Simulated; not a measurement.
**DyC4: what a guessed cell relaxes into**

Aim: relax a trial structure of DyC4 and see where it ends.

Method: DFT PBE, scalar-relativistic, plane waves, PAW; 4f electrons in the core of a trivalent norm-conserving potential.

**1. The system as given**

Symmetry: P6/mmm, No. 191, hexagonal system. The conventional cell has a = 4.386 Å, b = 4.386 Å, c = 5.217 Å, α = 90.00°, β = 90.00°, γ = 120.00°. Dy (site symmetry 6/mmm) has 2 C at 2.61 Å in its first shell of neighbours. C (site symmetry mmm) has 6 C at 2.19 Å in its first shell of neighbours. Around C (site symmetry 6/mmm) lie 6 C at 2.19 Å and 2 Dy at 2.61 Å.

Structure file:

```
Dy C
1.0
     4.38600    0.00000    0.00000
    -2.19300    3.79838    0.00000
     0.00000    0.00000    5.21670
Dy C
1 4
Direct
  0.00000 0.00000 0.00000
  0.50000 0.00000 0.50000
  0.00000 0.50000 0.50000
  0.50000 0.50000 0.50000
  0.00000 0.00000 0.50000
```

A structure generator made this guess: random cell by space group and Wyckoff sites (P6/mmm, No. 191). Its size is a rough estimate.

**2. The guess as it stands, on a coarse mesh**

input.yaml reads:

```yaml
crystal:
  lattice:
    - [4.38599693, 0.0, 0.0]
    - [-2.19299846, 3.79838476, 0.0]
    - [0.0, 0.0, 5.21670302]
  atoms:
    - { symbol: Dy, position: [0.0, 0.0, 0.0] }
    - { symbol: C, position: [0.5, 0.0, 0.5] }
    - { symbol: C, position: [0.0, 0.5, 0.5] }
    - { symbol: C, position: [0.5, 0.5, 0.5] }
    - { symbol: C, position: [0.0, 0.0, 0.5] }
basis:
  ecutwfc: 630
kpoints:
  mp_grid: { grid: [6, 6, 4] }
hamiltonian:
  xc: pbe
  pseudopotentials:
    kind: paw
    paw: { Dy: "pseudopotentials/pbe/nc/lanthanide_3plus/Dy.nc.paw" }
scf:
  occupations: { method: gaussian, width: 0.1 }
  lower_state_search: "off"
output:
  forces: true
  stress: true
  eigenvalues: true
```

Run with:

```bash
dft run input.yaml --threads 1 --pin off --max-ram 2560MiB --backend cpu --events-out ev --progress --plain --runs-dir out
```

The log of the run, cut to the lines that bear on the results:

```text
Warning: RAYON_NUM_THREADS=1 ignored (pool sized by the plan → 1); use --threads N
Dy: read from a norm-conserving record beside PAW files; such a site has no one-centre terms, and under a hybrid no exact exchange with its core (scaled_semilocal), whatever hamiltonian.pseudopotentials.frozen_core_exchange says
[...]
Pseudopotentials: kind: paw
Pseudopotential: Dy, nc, valence charge 11, recommended cutoff 625.861884 eV (normal), <dir>
Pseudopotential: C, paw, valence charge 4, recommended cutoff 420 eV (normal), C.paw
Functional definition: PBE
[...]
Crystal: 5 atoms, lattice volume = 86.909 Å³
Basis set: ecut = 630 eV, 3063 PW (Γ), exchange–correlation on 72×72×90 points (8 copies of the dense FFT grid, shifted against one another)
[...]
Fermi energy:    6.056243 eV
[...]
--- Forces (eV/Å), atoms counted from 1 ---
  atom   1  Dy     0.00000000    -0.00000000     0.00000000
  atom   2  C      0.00000000     0.00000000     0.00000000
  atom   3  C      0.00000000     0.00000000     0.00000000
  atom   4  C     -0.00000000     0.00000000     0.00000000
  atom   5  C     -0.00000000     0.00000000     0.00000000
[...]
--- Stress (GPa, compression-positive) ---
      -20.012545      -0.000000       0.000000
       -0.000000     -20.012545       0.000000
        0.000000       0.000000     -23.904244
  P = ⅓ Tr σ = -21.3098 GPa (-213.098 kbar)
--- Band table (eV; the first three rows and the last of 21) ---
  k-point 0: bands = ["-42.7269", "-18.4563", "-18.4563", "-18.1520", "-8.0316", "-0.6233", "-0.4090", "-0.4090", "0.7269", "0.7269", "0.8182", "1.9700", "4.5733", "7.2541", "7.2655", "7.2655", "7.8111", "7.8111", "8.5285"]
[...]
```

Run time: 4.6 s. Hardware: 1 thread of Arm Neoverse V1, shared host; peak memory 0.33 GiB.

Read-out: pressure -21.3 GPa, largest force 0.00 eV/Å, gap on this mesh none (metal). A cheap, loose relaxation comes first.

(Part 1 of 3 ends here.)
